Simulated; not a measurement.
# ClFH2OSi: rigid torsion scan, by script

A script is to give a rigid torsion scan; the system is ClFH2OSi.

All numbers are computed with an electronic-structure code, driven from Python. Level of theory: r2SCAN/def2-SVP.

### 1 The system

Bond lengths: O1–Si2 1.600 Å, Si2–F3 1.595 Å, Si2–Cl4 2.037 Å, O1–H5 0.984 Å, Si2–H6 1.491 Å. Angles: O1–Si2–F3 107.7°, O1–Si2–Cl4 105.7°, O1–Si2–H6 111.6°, F3–Si2–Cl4 110.4°, F3–Si2–H6 112.2°, Cl4–Si2–H6 108.9°, Si2–O1–H5 117.0°.

No structure file is read: the coordinates are typed or built in the script.

### 2 Script

File torsion.py:

```python
"""Energy of ClFH2OSi as one group turns about a bond."""

import dft as az
from ase import Atoms

atoms = Atoms(["O", "Si", "F", "Cl", "H", "H"], positions=[
    (-0.9004, 0.2588, -0.8629),
    (0.3844, 0.1151, 0.0796),
    (0.0282, 0.7701, 1.4901),
    (0.6965, -1.8876, 0.2839),
    (-1.7592, -0.053, -0.4974),
    (1.5925, 0.7326, -0.5394),
])

# start the scan from a relaxed geometry
first = (
    az.Crystal.molecule_from_ase(atoms).calculation()
    .basis(gaussian="def2-SVP")
    .functional("r2SCAN")
    .relax(force_tolerance=0.02, max_steps=80)
)
atoms.positions = first.run(threads=1).report["positions_ang"]

start = atoms.get_dihedral(2, 1, 0, 4)
energies = {}
for turn in range(0, 360, 30):
    turned = atoms.copy()
    turned.set_dihedral(2, 1, 0, 4, start + turn, indices=[0, 4])
    model = (
        az.Crystal.molecule_from_ase(turned).calculation()
        .basis(gaussian="def2-SVP")
        .functional("r2SCAN")
    )
    energies[round((start + turn) % 360)] = model.run(threads=1).report["free_energy_ev"]
floor = min(energies.values())
print("dihedral F2-Si1-O0-H4 (deg)   E - E(min) (eV)")
for angle, e in sorted(energies.items()):
    print(f"{angle:8d} {(e - floor):14.3f}  " + "#" * int(30 * (e - floor) / max(max(energies.values()) - floor, 1e-9)))
```

### 3 What the engine is handed

The engine receives this input (first run):

```yaml
crystal:
  periodic: [false, false, false]
  atoms:
    - { symbol: O, position_ang: [-0.9004, 0.2588, -0.8629] }
    - { symbol: Si, position_ang: [0.3844, 0.1151, 0.0796] }
    - { symbol: F, position_ang: [0.0282, 0.7701, 1.4901] }
    - { symbol: Cl, position_ang: [0.6965, -1.8876, 0.2839] }
    - { symbol: H, position_ang: [-1.7592, -0.053, -0.4974] }
    - { symbol: H, position_ang: [1.5925, 0.7326, -0.5394] }
basis:
  gaussian:
    orbitals: def2-SVP
hamiltonian:
  xc: r2scan
relax:
  f_tol: 0.02
  max_steps: 80
```

### 4 Running it

On the command line:

```console
$ python torsion.py
```

Standard output:

```text
dihedral F2-Si1-O0-H4 (deg)   E - E(min) (eV)
      22          0.102  #########################
      52          0.115  ############################
      82          0.113  ############################
     112          0.114  ############################
     142          0.119  #############################
     172          0.120  ##############################
     202          0.105  ##########################
     232          0.066  ################
     262          0.020  ####
     292          0.000
     322          0.020  ####
     352          0.064  ###############
```

Wall time 1.9 min (1 thread of Intel Xeon Platinum 8259CL at 2.50GHz (Skylake/Cascade Lake), shared host); peak memory 0.25 GiB.

### 5 How the relaxation of run 0 went

The steps of the relaxation:

```
step  energy from step 1 (eV)  largest force component (eV/Å)
   1                   0.0000                          1.9889
   2                  -0.1048                          0.7001
   3                  -0.1178                          0.1892
   4                  -0.1217                          0.0777
   5                  -0.1226                          0.2626
   6                  -0.1244                          0.0607
   7                  -0.1246                          0.0235
   8                  -0.1237                          0.2096
   9                  -0.1247                          0.0053
```

Step 1 is the start. Step 8 was tried and not accepted.

Before: Bond lengths: O1–Si2 1.600 Å, Si2–F3 1.595 Å, Si2–Cl4 2.037 Å, O1–H5 0.984 Å, Si2–H6 1.491 Å. Angles: O1–Si2–F3 107.7°, O1–Si2–Cl4 105.7°, O1–Si2–H6 111.6°, F3–Si2–Cl4 110.4°, F3–Si2–H6 112.2°, Cl4–Si2–H6 108.9°, Si2–O1–H5 117.0°.

After: Bond lengths: O1–Si2 1.637 Å, Si2–F3 1.615 Å, Si2–Cl4 2.057 Å, O1–H5 0.965 Å, Si2–H6 1.469 Å. Angles: O1–Si2–F3 110.8°, O1–Si2–Cl4 111.2°, O1–Si2–H6 108.1°, F3–Si2–Cl4 105.9°, F3–Si2–H6 109.5°, Cl4–Si2–H6 111.4°, Si2–O1–H5 119.0°.

Run 0 is this relaxation; the runs after it count from 1.

### 6 The engine's runs

From the records of these 12 runs:

| run | turn (°) | energy from run 1 (eV) | SCF cycles | CPU time (s) |
| --- | --- | --- | --- | --- |
| 1 | 0 | 0.0000 | 16 | 4.2 |
| 2 | 30 | 0.0200 | 16 | 3.9 |
| 3 | 60 | 0.0641 | 16 | 3.4 |
| 4 | 90 | 0.1019 | 16 | 4.5 |
| 5 | 120 | 0.1147 | 16 | 5.3 |
| 6 | 150 | 0.1130 | 16 | 4.8 |
| 7 | 180 | 0.1139 | 16 | 5 |
| 8 | 210 | 0.1191 | 16 | 5 |
| 9 | 240 | 0.1201 | 16 | 5.4 |
| 10 | 270 | 0.1049 | 16 | 4.6 |
| 11 | 300 | 0.0659 | 16 | 5.5 |
| 12 | 330 | 0.0199 | 16 | 5.7 |

### 7 Summary of results

```
              quantity     value
         runs compared        12
       range of energy  0.120 eV
lowest point, turn (°)         0
```

In words: The lowest point is at 292° and the highest at 172°, 0.120 eV (11.6 kJ/mol) above it, with the rest of the molecule held. Run 0: After 7 moves the largest shift is 0.149 Å. The scan is rigid and the energies are electronic, in a modest basis. 
